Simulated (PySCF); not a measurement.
# NiH₄O₄: ligand-field states, part 3 of 3

PySCF 2.14.0. Atoms count from 0.

### Step 8. Ligand-field states: state-averaged CASSCF (angle to the S4 axis at 80°)

The job: settings as JSON, then the geometry in Å.

```
{"job": {"kind": "lf", "basis": {"metal": "x2c-TZVPall", "ligand": "x2c-SVPall"}, "nevpt": true, "reuse": true}, "charge": 0, "metal": "Ni", "open_shell": "d6"}
Ni     0.000000     0.000000     0.000000
O      1.176856     1.176856     0.293465
H      0.987207     2.118578     0.387235
O     -1.176856    -1.176856     0.293465
H     -0.987207    -2.118578     0.387235
O     -1.176856     1.176856    -0.293465
H     -2.118578     0.987207    -0.387235
O      1.176856    -1.176856    -0.293465
H      2.118578    -0.987207    -0.387235
```

With the program's defaults for keys left out, this is: state-averaged CASSCF of the metal d shell, SC-NEVPT2 on the averaged canonical orbitals, state-interaction spin-orbit coupling.

What it wrote:

```text
basis functions 124, electrons 64, active (6e, 5o)
start from the orbitals of the previous structure
stage 1: DIIS on the effective Fock matrix, level shift 0.30
cycle   1  E = -1817.3376433683  dE = -1.817e+03  max|g| = 2.261e+00
cycle   2  E = -1819.5724879322  dE = -2.235e+00  max|g| = 5.897e-01
cycle   3  E = -1819.6047929504  dE = -3.231e-02  max|g| = 1.350e+00
cycle   4  E = -1819.9596137297  dE = -3.548e-01  max|g| = 8.215e-02
cycle   5  E = -1820.0351070148  dE = -7.549e-02  max|g| = 3.591e-01
cycle   6  E = -1820.3193383183  dE = -2.842e-01  max|g| = 1.384e-01
cycle   7  E = -1820.3303631378  dE = -1.102e-02  max|g| = 8.033e-02
cycle   8  E = -1820.3388348692  dE = -8.472e-03  max|g| = 7.192e-02
cycle   9  E = -1820.3247810637  dE =  1.405e-02  max|g| = 6.571e-02
cycle  10  E = -1820.3205810337  dE =  4.200e-03  max|g| = 9.353e-02
cycle  11  E = -1820.3217972608  dE = -1.216e-03  max|g| = 1.119e-01
cycle  12  E = -1820.3120791073  dE =  9.718e-03  max|g| = 8.489e-02
cycle  13  E = -1820.2596574777  dE =  5.242e-02  max|g| = 1.894e-01
cycle  14  E = -1820.1860737655  dE =  7.358e-02  max|g| = 2.560e-01
cycle  15  E = -1820.1439167429  dE =  4.216e-02  max|g| = 3.128e-01
stage 2: quasi-Newton rotations from the point of smallest gradient
cycle  17  E = -1820.3570946646  dE = -3.231e-02  max|g| = 6.243e-02
cycle  18  E = -1820.3727263455  dE = -1.563e-02  max|g| = 6.021e-02
cycle  20  E = -1820.3731934977  dE = -4.672e-04  max|g| = 6.140e-02
cycle  21  E = -1820.3776623144  dE = -4.469e-03  max|g| = 1.329e-02
cycle  22  E = -1820.3779644246  dE = -3.021e-04  max|g| = 3.858e-03
cycle  23  E = -1820.3780701431  dE = -1.057e-04  max|g| = 3.177e-03
cycle  24  E = -1820.3780907087  dE = -2.057e-05  max|g| = 1.957e-03
cycle  25  E = -1820.3780965974  dE = -5.889e-06  max|g| = 4.890e-04
cycle  26  E = -1820.3780975704  dE = -9.729e-07  max|g| = 1.557e-04
cycle  27  E = -1820.3780976932  dE = -1.228e-07  max|g| = 4.855e-05
cycle  28  E = -1820.3780977065  dE = -1.334e-08  max|g| = 1.640e-05
cycle  29  E = -1820.3780977086  dE = -2.130e-09  max|g| = 1.453e-05
cycle  30  E = -1820.3780977093  dE = -7.133e-10  max|g| = 4.244e-06
converged average energy = -1820.3780977093

 mult deg   label        CASSCF/cm-1   NEVPT2/cm-1
   3   1   3A                  0.0           0.0
   1   1   1B              12902.0        8190.8
   1   1   1B               8130.9        8616.4
   3   2   3E               1662.1       16825.9
   1   2   1E              11783.4       23613.5
   1   1   1A              19319.7       26208.6
   3   2   3E              27880.0       27759.7
   5   1   5B              10960.9       28201.1
   1   1   1A              13133.6       28881.1
   3   2   3E              10035.2       29560.1
   5   1   5A               6468.1       32660.4
   3   1   3B               7387.1       34996.7
   1   2   1E              19018.7       37078.3
   1   2   1E              38653.5       39226.0
   3   1   3A              26005.4       41472.5
   3   1   3B              29091.3       44341.8
   3   1   3B              23846.6       45592.2
   5   2   5E              11819.5       45644.1
   3   1   3A              37135.7       46114.5
   3   1   3A              24242.7       46175.5
   1   1   1B              23268.6       48240.0
   3   1   3B              36241.5       48443.2
   3   1   3B              32281.4       48760.5
   3   1   3A              28451.8       50401.9
   1   1   1B              31434.3       51754.0
   1   1   1A              37475.9       53004.9
   1   1   1B              37821.4       53151.2
   1   1   1B              42863.0       55045.7
   1   1   1A              34190.9       56180.9
   3   2   3E              30984.2       58624.6
   1   1   1A              48372.0       59971.6
   3   1   3B              41110.2       60240.7
   3   2   3E              32174.7       61233.5
   3   1   3A              36336.6       62578.5
   3   2   3E              37411.5       63373.3
   1   2   1E              39709.3       65890.3
   3   2   3E              39007.4       66175.7
   1   1   1B              54981.0       67930.9
   1   1   1A              58337.9       68091.1
   1   2   1E              49414.1       70440.6
   1   1   1A              45603.9       70507.7
   1   1   1A              56642.2       70693.1
   3   1   3A              46809.9       71023.6
   5   1   5B              37681.8       71051.9
   1   2   1E              47585.9       73271.9
   3   2   3E              52499.7       73814.6
   1   1   1A              71576.2       78316.9
   3   1   3B              52920.1       79254.5
   1   2   1E              61884.4       80597.8
   3   2   3E              58945.4       81487.8
   3   1   3A              57501.6       83671.9
   3   2   3E              69260.7       85558.4
   1   1   1A              66773.4       86614.2
   3   1   3B              60804.2       86997.6
   1   2   1E              70593.6       87817.4
   1   1   1B              64152.7       88117.5
   3   1   3A              70759.9       88881.9
   3   1   3A              59360.1       91046.2
   3   1   3B              68957.7       91722.4
   3   1   3B              76712.9       91752.0

spin-orbit levels / cm-1
      0.00  x1  3A 1.00
     16.06  x2  3A 1.00
   8155.29  x1  1B 0.99
   8617.69  x1  1B 1.00
  16754.18  x1  3E 1.00
  16788.78  x1  3E 0.99
  16860.96  x2  3E 1.00
  16919.25  x1  3E 0.99
  16987.82  x1  3E 1.00
  23657.28  x2  1E 1.00
  26183.19  x1  1A 0.93 3E 0.04
  27449.21  x1  3E 0.83 5B 0.16
  27534.36  x1  3E 0.59 5B 0.37
  27536.97  x1  3E 0.61 5B 0.39
  27546.74  x2  3E 0.74 5B 0.26
  27603.80  x1  3E 0.99
  28380.63  x1  5B 0.83 3E 0.16
  28457.35  x2  5B 0.72 3E 0.26
  28577.99  x1  5B 0.57 3E 0.30 1A 0.09
  28614.64  x1  5B 0.56 3E 0.38 3E 0.07
  28988.66  x1  1A 0.86 3E 0.07 3E 0.05
  29554.69  x1  3E 0.98
  29592.56  x2  3E 0.97
  29599.33  x1  3E 0.97
  29681.85  x1  3E 0.93 5B 0.05
  29798.55  x1  3E 0.86 5B 0.04 1A 0.03
  32712.31  x1  5A 0.99
  32722.81  x2  5A 0.99
  32755.39  x1  5A 0.98
  32756.17  x1  5A 0.98
```

It took 7.2 s on 1 thread of Intel Xeon Platinum 8559C, shared host; peak memory 0.3 GiB.

Warnings kept with the result: strongly covalent, metal-shell active space is small for this complex.

From this job:

| quantity | value |
| --- | --- |
| spin-orbit constant ζ | 551 cm⁻¹ |

Powder susceptibility:

| T (K) | χT (cm³ K/mol) | μ(eff) |
| --- | --- | --- |
| 2 | 0.188 | 1.23 |
| 20 | 0.983 | 2.80 |
| 100 | 1.060 | 2.91 |
| 300 | 1.071 | 2.93 |

### Step 9. Ligand-field states: state-averaged CASSCF (angle to the S4 axis at 90°)

The job: settings as JSON, then the geometry in Å.

```
{"job": {"kind": "lf", "basis": {"metal": "x2c-TZVPall", "ligand": "x2c-SVPall"}, "nevpt": true, "reuse": true}, "charge": 0, "metal": "Ni", "open_shell": "d6"}
Ni     0.000000     0.000000     0.000000
O      1.195010     1.195010     0.000000
H      1.011163     2.142534     0.000000
O     -1.195010    -1.195010     0.000000
H     -1.011163    -2.142534     0.000000
O     -1.195010     1.195010     0.000000
H     -2.142534     1.011163     0.000000
O      1.195010    -1.195010     0.000000
H      2.142534    -1.011163     0.000000
```

Method: state-averaged CASSCF of the metal d shell, SC-NEVPT2 on the averaged canonical orbitals, state-interaction spin-orbit coupling.

What it wrote:

```text
basis functions 124, electrons 64, active (6e, 5o)
start from the orbitals of the previous structure
stage 1: DIIS on the effective Fock matrix, level shift 0.30
cycle   1  E = -1815.8098029638  dE = -1.816e+03  max|g| = 3.220e+00
cycle   2  E = -1819.1456477234  dE = -3.336e+00  max|g| = 7.348e-01
cycle   3  E = -1819.2874042428  dE = -1.418e-01  max|g| = 1.282e+00
cycle   4  E = -1820.2961883413  dE = -1.009e+00  max|g| = 1.117e-01
cycle   5  E = -1820.3350908052  dE = -3.890e-02  max|g| = 7.626e-02
cycle   6  E = -1820.2971188771  dE =  3.797e-02  max|g| = 2.049e-01
cycle   7  E = -1820.2536966901  dE =  4.342e-02  max|g| = 1.827e-01
cycle   8  E = -1820.2393664916  dE =  1.433e-02  max|g| = 1.261e-01
cycle   9  E = -1820.2464971155  dE = -7.131e-03  max|g| = 1.124e-01
cycle  10  E = -1820.2446374051  dE =  1.860e-03  max|g| = 1.291e-01
cycle  11  E = -1820.2737654029  dE = -2.913e-02  max|g| = 2.071e-01
cycle  12  E = -1820.3078400584  dE = -3.407e-02  max|g| = 1.645e-01
cycle  13  E = -1820.3215353339  dE = -1.370e-02  max|g| = 7.275e-02
cycle  14  E = -1820.2886748788  dE =  3.286e-02  max|g| = 1.467e-01
cycle  15  E = -1820.2430979088  dE =  4.558e-02  max|g| = 2.098e-01
stage 2: quasi-Newton rotations from the point of smallest gradient
cycle  17  E = -1820.3488889758  dE = -2.735e-02  max|g| = 5.432e-02
cycle  19  E = -1820.3550779112  dE = -6.189e-03  max|g| = 2.513e-02
cycle  20  E = -1820.3574262366  dE = -2.348e-03  max|g| = 1.304e-02
cycle  21  E = -1820.3579411707  dE = -5.149e-04  max|g| = 5.271e-03
cycle  22  E = -1820.3580324357  dE = -9.126e-05  max|g| = 2.175e-03
cycle  23  E = -1820.3580565069  dE = -2.407e-05  max|g| = 6.437e-04
cycle  24  E = -1820.3580579649  dE = -1.458e-06  max|g| = 6.898e-04
cycle  25  E = -1820.3580592831  dE = -1.318e-06  max|g| = 1.400e-04
cycle  26  E = -1820.3580593286  dE = -4.549e-08  max|g| = 8.150e-05
cycle  27  E = -1820.3580593398  dE = -1.124e-08  max|g| = 1.920e-05
cycle  28  E = -1820.3580593413  dE = -1.526e-09  max|g| = 7.196e-06
converged average energy = -1820.3580593413

 mult deg   label        CASSCF/cm-1   NEVPT2/cm-1
   3   1   3Ag                 0.0           0.0
   1   1   1Bg             13657.3        7821.2
   1   1   1Bg              7425.6        8375.6
   1   1   1Ag             17875.9       23298.3
   3   2   3Eg             -3151.4       28810.5
   3   2   3Eg             32346.7       30554.2
   3   2   3Eg              5918.4       36283.6
   5   1   5Ag              6468.8       37425.7
   1   2   1Eg              5360.1       37670.7
   1   2   1Eg             14835.2       42544.7
   1   2   1Eg             41797.7       42813.5
   5   1   5Bg             10945.6       43849.2
   3   1   3Bg              1896.0       46652.9
   3   1   3Ag             23522.5       50313.7
   3   1   3Bg             22356.0       50851.1
   3   1   3Ag             24269.2       53483.0
   1   1   1Ag             12610.0       55067.9
   3   1   3Ag             27194.8       55880.5
   1   1   1Bg             30117.1       56071.6
   3   1   3Bg             31571.8       56471.5
   3   1   3Bg             27232.7       57362.3
   3   1   3Ag             36482.4       59778.0
   5   2   5Eg             10197.1       60689.3
   1   1   1Bg             19639.5       61289.2
   1   1   1Bg             40541.9       62356.3
   1   1   1Ag             37047.0       62581.5
   1   1   1Ag             32216.5       62695.8
   3   1   3Bg             35853.9       62987.8
   1   1   1Bg             36364.3       63859.3
   3   1   3Ag             38905.6       68787.9
   1   1   1Ag             56215.2       70150.3
   3   1   3Bg             40702.8       72465.5
   3   2   3Eg             27753.8       72667.2
   1   1   1Ag             46294.7       74422.5
   3   2   3Eg             30645.5       75335.6
   1   1   1Ag             77884.4       77651.2
   3   2   3Eg             37687.0       79388.0
   1   2   1Eg             45955.2       79519.4
   1   1   1Ag             49270.5       80264.5
   1   1   1Bg             55864.5       80971.5
   1   2   1Eg             37296.4       81765.7
   3   2   3Eg             38446.9       82066.0
   3   2   3Eg             55638.2       82268.9
   5   1   5Bg             40099.4       88886.1
   1   2   1Eg             49176.6       89275.2
   1   2   1Eg             64115.8       93135.6
   3   2   3Eg             59975.1       93217.7
   3   1   3Bg             52862.3       94252.7
   3   1   3Ag             51083.7       97611.0
   1   2   1Eg             71174.6       98785.1
   1   1   1Ag             59930.9       98808.4
   3   1   3Ag             57570.3       99028.3
   3   1   3Bg             60936.3      101515.5
   3   2   3Eg             72426.4      102715.5
   3   1   3Ag             71351.8      102952.6
   1   1   1Bg             63716.0      103732.3
   3   1   3Ag             59266.0      103807.9
   3   1   3Bg             77421.9      106218.4
   1   1   1Bg             65933.4      107039.8
   1   1   1Ag             69527.4      107202.8

spin-orbit levels / cm-1
      0.00  x1  3Ag 1.00
     14.13  x2  3Ag 1.00
   7819.20  x1  1Bg 1.00
   8379.67  x1  1Bg 1.00
  23204.35  x1  1Ag 0.98
  28678.89  x1  3Eg 0.99
  28681.69  x1  3Eg 0.99
  28823.64  x1  3Eg 1.00
  28823.70  x1  3Eg 1.00
  28970.65  x1  3Eg 0.99
  29068.46  x1  3Eg 0.98
  30454.39  x1  3Eg 0.99
  30467.68  x1  3Eg 0.99
  30559.92  x1  3Eg 1.00
  30559.99  x1  3Eg 1.00
  30678.50  x1  3Eg 0.99
  30687.44  x1  3Eg 0.99
  36230.01  x1  3Eg 0.95 5Ag 0.04
  36230.06  x1  3Eg 0.95 5Ag 0.04
  36247.97  x1  3Eg 0.97
  36254.36  x1  3Eg 0.91 5Ag 0.08
  36274.24  x1  3Eg 0.91 5Ag 0.09
  36274.69  x1  3Eg 1.00
  37493.42  x1  5Ag 0.97
  37510.39  x2  5Ag 0.95 3Eg 0.04
  37570.58  x1  5Ag 0.92 3Eg 0.08
  37572.64  x1  5Ag 0.91 3Eg 0.09
  37704.22  x1  1Eg 0.98
  37704.30  x1  1Eg 0.98
  42535.08  x1  1Eg 0.98
```

Run time: 6.8 s. Hardware: 1 thread of Intel Xeon Platinum 8559C, shared host; peak memory 0.3 GiB.

Warnings kept with the result: strongly covalent, metal-shell active space is small for this complex.

Key values:

| quantity | value |
| --- | --- |
| spin-orbit constant ζ | 554 cm⁻¹ |

Powder susceptibility:

| T (K) | χT (cm³ K/mol) | μ(eff) |
| --- | --- | --- |
| 2 | 0.206 | 1.28 |
| 20 | 0.975 | 2.79 |
| 100 | 1.036 | 2.88 |
| 300 | 1.044 | 2.89 |

### Step 10. The runs side by side

From the NEVPT2 states (cm⁻¹; the spread is that of the fitted one-electron ligand-field levels):

| step | setting | ground state | next state | orbital spread | Racah B | ζ | μ(eff), 300 K |
| --- | --- | --- | --- | --- | --- | --- | --- |
| 2 | as given | 5B | 3A at 163 | 22874 | 792 | 541 | 4.58 |
| 3 | angle to the S4 axis at 45 | 3E | 5B at 648 | 22957 | 862 | 532 | 3.30 |
| 4 | angle to the S4 axis at 50 | 5B | 3E at 2859 | 22110 | 792 | 538 | 4.88 |
| 5 | angle to the S4 axis at 60 | 3A | 5B at 4256 | 24276 | 862 | 543 | 2.97 |
| 6 | angle to the S4 axis at 65 | 3A | 1B at 8641 | 27959 | 827 | 544 | 3.00 |
| 7 | angle to the S4 axis at 72 | 3A | 1B at 8740 | 32841 | 800 | 547 | 2.98 |
| 8 | angle to the S4 axis at 80 | 3A | 1B at 8191 | 38275 | 830 | 551 | 2.93 |
| 9 | angle to the S4 axis at 90 | 3Ag | 1Bg at 7821 | 48368 | 851 | 554 | 2.89 |

### Step 11. What came out

The summary covers parts 1 to 3.

| quantity | value |
| --- | --- |
| spin-orbit constant ζ (step 2, state-averaged CASSCF) | 541 cm⁻¹ |
| ground multiplicity, μ(eff) at 300 K (step 2, 4 donors at 1.69 Å) | 5, 4.58 μB |
| ground multiplicity, μ(eff) at 300 K (step 3, 4 donors at 1.69 Å) | 3, 3.30 μB |
| ground multiplicity, μ(eff) at 300 K (step 4, 4 donors at 1.69 Å) | 5, 4.88 μB |
| ground multiplicity, μ(eff) at 300 K (step 5, 4 donors at 1.69 Å) | 3, 2.97 μB |
| ground multiplicity, μ(eff) at 300 K (step 6, 4 donors at 1.69 Å) | 3, 3.00 μB |
| ground multiplicity, μ(eff) at 300 K (step 7, 4 donors at 1.69 Å) | 3, 2.98 μB |
| ground multiplicity, μ(eff) at 300 K (step 8, 4 donors at 1.69 Å) | 3, 2.93 μB |
| ground multiplicity, μ(eff) at 300 K (step 9, 4 donors at 1.69 Å) | 3, 2.89 μB |

In step 2 the ground spin is not settled: NEVPT2 puts multiplicity 5 lowest, 163 cm⁻¹ below multiplicity 3, within the method's error. In step 2, χT goes from 0.81 at 2 K to 2.62 cm³ K/mol at 300 K, as higher levels fill or mix in. In step 3 the ground spin is not settled: NEVPT2 puts multiplicity 3 lowest, 648 cm⁻¹ below multiplicity 5, and CASSCF favours 5. In step 5 the ground spin is not settled: NEVPT2 puts multiplicity 3 lowest, 4256 cm⁻¹ below multiplicity 5, and CASSCF favours 5. In step 6 the ground spin is not settled: NEVPT2 puts multiplicity 3 lowest, 8641 cm⁻¹ below multiplicity 1, and CASSCF favours 5. The spread of the ligand-field levels runs from 22110 cm⁻¹ (angle to the S4 axis at 50) to 48368 cm⁻¹ (angle to the S4 axis at 90); μ(eff) at 300 K: 2.89 to 4.88 μB; the ground multiplicity changes (5, 3). The bonding is strongly covalent, and an active space of the metal's shell alone is small for it, so these values are rough.
